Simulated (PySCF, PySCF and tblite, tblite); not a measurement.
**C5H7BrF2: a path driven as ring inversion, and NMR exchange**

Aim: the barrier and rate of ring inversion in C5H7BrF2 (`FC1(F)CC[C@@H](Br)C1`), and what it does to NMR lines.

Computed with tblite 0.8.0 (tight binding) and PySCF 2.14.0 (DFT, with response routines of our own); each step states its level. Atoms count from 0 throughout.

## Step 1: The molecule as given

15 atoms, charge 0, multiplicity 1; geometry from: force field or distance geometry start.

Bonds of the start (Å): C1–C3 1.51, C1–C7 1.50, C1–F2 1.35, C3–C4 1.52, C3–H8 1.10, C3–H9 1.08, C4–C5 1.53, C4–H10 1.10, C4–H11 1.09, C5–Br6 1.95, C5–C7 1.52, C5–H12 1.11, C7–H13 1.09, C7–H14 1.10, F0–C1 1.37.

## Step 2: GFN2-xTB relaxation, start minimum

Job settings and geometry (Å):

```
{"job": {"xc": "GFN2-xTB", "basis": "xTB", "kind": "relax"}, "charge": 0, "multiplicity": 1}
F      0.830100    -1.317200     1.432000
C      0.281800    -1.213500     0.183100
F      0.270400    -2.454500    -0.337200
C      1.090300    -0.240200    -0.649800
C      0.655000     1.096800    -0.067400
C     -0.811700     0.898200     0.328700
Br    -1.984200     1.850400    -0.903600
C     -1.085300    -0.595900     0.278400
H      2.173700    -0.405000    -0.535200
H      0.824400    -0.335100    -1.697100
H      0.830000     1.911700    -0.785000
H      1.245000     1.310700     0.825200
H     -1.014000     1.324700     1.329500
H     -1.617800    -0.934500     1.169400
H     -1.692200    -0.888700    -0.593000
```

On the command line:

```sh
> OMP_NUM_THREADS=1 python ens_run.py task.json out
```

The driver reads the study from task.json and runs its stages one after another.

Standard output:

```text
step      E/eV     max force
  0    -757.74134    0.936
  1    -757.76885    0.269
  2    -757.77539    0.226
  3    -757.78321    0.171
  4    -757.78615    0.141
  5    -757.78884    0.114
  6    -757.79024    0.095
  7    -757.79148    0.089
  8    -757.79231    0.069
  9    -757.79283    0.048
 10    -757.79320    0.051
 11    -757.79364    0.059
 12    -757.79423    0.064
 13    -757.79487    0.072
 14    -757.79536    0.061
 15    -757.79571    0.061
 16    -757.79606    0.062
 17    -757.79648    0.065
 18    -757.79696    0.065
 19    -757.79746    0.065
 20    -757.79801    0.064
 21    -757.79865    0.072
 22    -757.79939    0.092
 23    -757.80015    0.072
 24    -757.80089    0.067
 25    -757.80164    0.064
 26    -757.80249    0.101
 27    -757.80353    0.127
 28    -757.80466    0.111
 29    -757.80571    0.071
 30    -757.80654    0.081
 31    -757.80725    0.075
 32    -757.80813    0.068
 33    -757.80928    0.087
 34    -757.81053    0.075
 35    -757.81168    0.083
 36    -757.81256    0.135
 37    -757.81281    0.213
 38    -757.81502    0.089
 39    -757.81650    0.079
 40    -757.82089    0.136
 41    -757.82282    0.166
 42    -757.82858    0.186
 43    -757.83261    0.172
 44    -757.82786    0.372
 45    -757.83995    0.377
 46    -757.84368    0.141
 47    -757.84709    0.114
 48    -757.85072    0.163
 49    -757.85306    0.105
 50    -757.85495    0.094
 51    -757.85627    0.072
 52    -757.85733    0.067
 53    -757.85790    0.057
 54    -757.85842    0.046
 55    -757.85886    0.043
 56    -757.85918    0.031
 57    -757.85934    0.025
 58    -757.85944    0.026
 59    -757.85954    0.035
 60    -757.85963    0.033
 61    -757.85970    0.025
 62    -757.85975    0.020
 63    -757.85979    0.013
 64    -757.85984    0.013
 65    -757.85987    0.016
 66    -757.85991    0.018
 67    -757.85995    0.019
 68    -757.86001    0.025
 69    -757.86011    0.034
 70    -757.86025    0.034
 71    -757.86039    0.026
 72    -757.86050    0.022
 73    -757.86057    0.019
 74    -757.86062    0.019
 75    -757.86067    0.014
 76    -757.86071    0.013
 77    -757.86073    0.011
 78    -757.86075    0.010
 79    -757.86076    0.007
 80    -757.86076    0.006
 81    -757.86077    0.004
 82    -757.86077    0.004
 83    -757.86077    0.003
```

Relaxing gained 0.119 eV and moved the atoms by 0.48 Å on average (rms).

## Step 3: Relaxed scan, ring torsion 1 driven

Job settings and geometry (Å):

```
{"job": {"xc": "GFN2-xTB", "basis": "xTB", "coordinate": [["t", [1, 3, 4, 5], 1.0]], "kind": "drive"}, "charge": 0, "multiplicity": 1}
F      0.887872    -1.869229     1.049501
C      0.236628    -1.240523     0.025933
F     -0.057411    -2.235408    -0.850967
C      1.119975    -0.162438    -0.602932
C      0.649151     1.128113     0.062196
C     -0.856369     0.932249     0.190584
Br    -1.729557     1.335324    -1.532636
C     -1.027013    -0.540528     0.548959
H      2.174265    -0.375726    -0.439004
H      0.922672    -0.142940    -1.676001
H      0.913439     2.014806    -0.511264
H      1.080377     1.216217     1.062248
H     -1.327362     1.604334     0.906146
H     -1.072771    -0.665506     1.632325
H     -1.918311    -0.990757     0.113000
```

Standard output:

```text
point  coordinate     E/eV
  0    -22.800     -757.83140
  1     -7.900     -757.77915
  2      7.300     -757.74521
  3     22.600     -757.74381
  4     37.000     -757.84739
```

The highest point is number 3, 2.0 kcal/mol above the first.

## Step 4: Nudged elastic band, leg 1

Changed since step 3:

```diff
@@ -1,2 +1,2 @@
-{"job": {"xc": "GFN2-xTB", "basis": "xTB", "coordinate": [["t", [1, 3, 4, 5], 1.0]], "kind": "drive"}, "charge": 0, "multiplicity": 1}
+{"job": {"xc": "GFN2-xTB", "basis": "xTB", "kind": "neb"}, "charge": 0, "multiplicity": 1}
 F      0.887872    -1.869229     1.049501
```

Standard output:

```text
image   E - E0 / eV
  0       0.0000
  1       0.0298
  2       0.0981
  3       0.1252
  4       0.0995
  5       0.0391
  6       0.0085
```

The highest point is number 3, 2.9 kcal/mol above the first.

## Step 5: Saddle search, leg 1

Job settings and geometry (Å):

```
{"job": {"xc": "GFN2-xTB", "basis": "xTB", "kind": "saddle"}, "charge": 0, "multiplicity": 1}
F      0.562920    -2.414735     0.358442
C      0.167395    -1.230884    -0.183021
F     -0.250278    -1.542025    -1.439209
C      1.290993    -0.199739    -0.208119
C      0.569069     1.152739    -0.251228
C     -0.860821     0.903013     0.264513
Br    -2.202574     1.372724    -1.106246
C     -0.950487    -0.577447     0.623715
H      1.865370    -0.321941     0.710777
H      1.953005    -0.353229    -1.058335
H      0.545133     1.532807    -1.272479
H      1.079998     1.892935     0.363856
H     -1.120109     1.533773     1.113565
H     -0.732119    -0.722423     1.683550
H     -1.917496    -1.025569     0.400220
```

Standard output:

```text
step      E/eV     max force
  0    -757.73552   0.0391
  1    -757.73834   0.0810
  2    -757.73758   0.0181
  3    -757.73882   0.0413
  4    -757.73829   0.0119
  5    -757.73895   0.0217
  6    -757.73906   0.0022
lowest wavenumbers (cm-1): -60.0 65.9 216.5 249.4 337.7 356.0
```

Point group C1; 1 imaginary mode, 60i cm⁻¹, carried by C4, F2, Br6, C3. Steps downhill from it reached both ends.

## Step 6: Shieldings, start: PBE0/pcSseg-1

Job settings and geometry (Å):

```
{"job": {"kind": "nmr", "xc": "PBE0", "basis": "pcSseg-1", "pop": false}, "charge": 0, "multiplicity": 1}
F      0.887872    -1.869229     1.049501
C      0.236628    -1.240523     0.025933
F     -0.057411    -2.235408    -0.850967
C      1.119975    -0.162438    -0.602932
C      0.649151     1.128113     0.062196
C     -0.856369     0.932249     0.190584
Br    -1.729557     1.335324    -1.532636
C     -1.027013    -0.540528     0.548959
H      2.174265    -0.375726    -0.439004
H      0.922672    -0.142940    -1.676001
H      0.913439     2.014806    -0.511264
H      1.080377     1.216217     1.062248
H     -1.327362     1.604334     0.906146
H     -1.072771    -0.665506     1.632325
H     -1.918311    -0.990757     0.113000
```

Standard output:

```text
coarse grid: 61136 points
cycle   1  E = -2967.4737778101  dE = -1.402e-01  |g| = 9.749e-01  |ddm| = 3.472e+00
cycle   2  E = -2967.4083081505  dE =  6.547e-02  |g| = 1.054e+00  |ddm| = 1.007e+00
cycle   3  E = -2967.5657724407  dE = -1.575e-01  |g| = 2.081e-01  |ddm| = 6.652e-01
cycle   4  E = -2967.5716731081  dE = -5.901e-03  |g| = 5.671e-02  |ddm| = 1.403e-01
cycle   5  E = -2967.5722214043  dE = -5.483e-04  |g| = 1.283e-02  |ddm| = 5.324e-02
cycle   6  E = -2967.5722617202  dE = -4.032e-05  |g| = 3.599e-03  |ddm| = 1.557e-02
cycle   7  E = -2967.5722648591  dE = -3.139e-06  |g| = 9.971e-04  |ddm| = 3.767e-03
final grid: 129928 points
cycle   8  E = -2967.5722956574  dE =  9.356e-08  |g| = 1.290e-03  |ddm| = 2.357e-03
cycle   9  E = -2967.5722953021  dE =  3.553e-07  |g| = 1.785e-03  |ddm| = 2.370e-03
cycle  10  E = -2967.5722960174  dE = -7.152e-07  |g| = 1.276e-04  |ddm| = 1.452e-03
cycle  11  E = -2967.5722960216  dE = -4.239e-09  |g| = 1.859e-05  |ddm| = 1.305e-04
cycle  12  E = -2967.5722960216  dE = -5.093e-11  |g| = 5.527e-06  |ddm| = 1.448e-05
converged SCF energy = -2967.5722960216

GIAO shielding tensors (ppm)
atom      isotropic    diamagn.    paramagn.     s11        s22        s33       span
  0 F      275.093     473.297    -198.204    193.401    294.377    337.500    144.098
  1 C       48.401     241.417    -193.016     43.937     47.565     53.701      9.764
  2 F      276.558     471.641    -195.083    170.613    318.432    340.627    170.014
  3 C      147.628     248.440    -100.812    127.268    139.036    176.581     49.312
  4 C      147.122     246.802     -99.680    127.002    144.347    170.016     43.014
  5 C      123.113     246.399    -123.286     97.157    127.616    144.568     47.410
  6 Br    2075.247    3122.976   -1047.730   1251.656   1981.963   2992.122   1740.466
  7 C      132.627     248.386    -115.758    115.853    129.283    152.746     36.893
  8 H       29.412      28.754       0.658     25.522     27.352     35.363      9.841
  9 H       28.746      29.067      -0.321     25.014     28.849     32.374      7.360
 10 H       29.542      29.324       0.217     24.520     28.199     35.905     11.385
 11 H       29.467      29.797      -0.331     24.822     27.124     36.454     11.632
 12 H       27.090      29.645      -2.555     20.958     26.402     33.911     12.953
 13 H       28.934      29.354      -0.420     24.342     28.036     34.423     10.081
 14 H       28.822      28.946      -0.124     24.475     29.276     32.715      8.241
```

Wall time 29 s (1 thread of Arm Neoverse V1, shared host); peak memory 1 GiB.

Key values: HOMO -8.10 eV, LUMO -0.35 eV; dipole 2.39 D.

(Continued in part 2 of 2.)
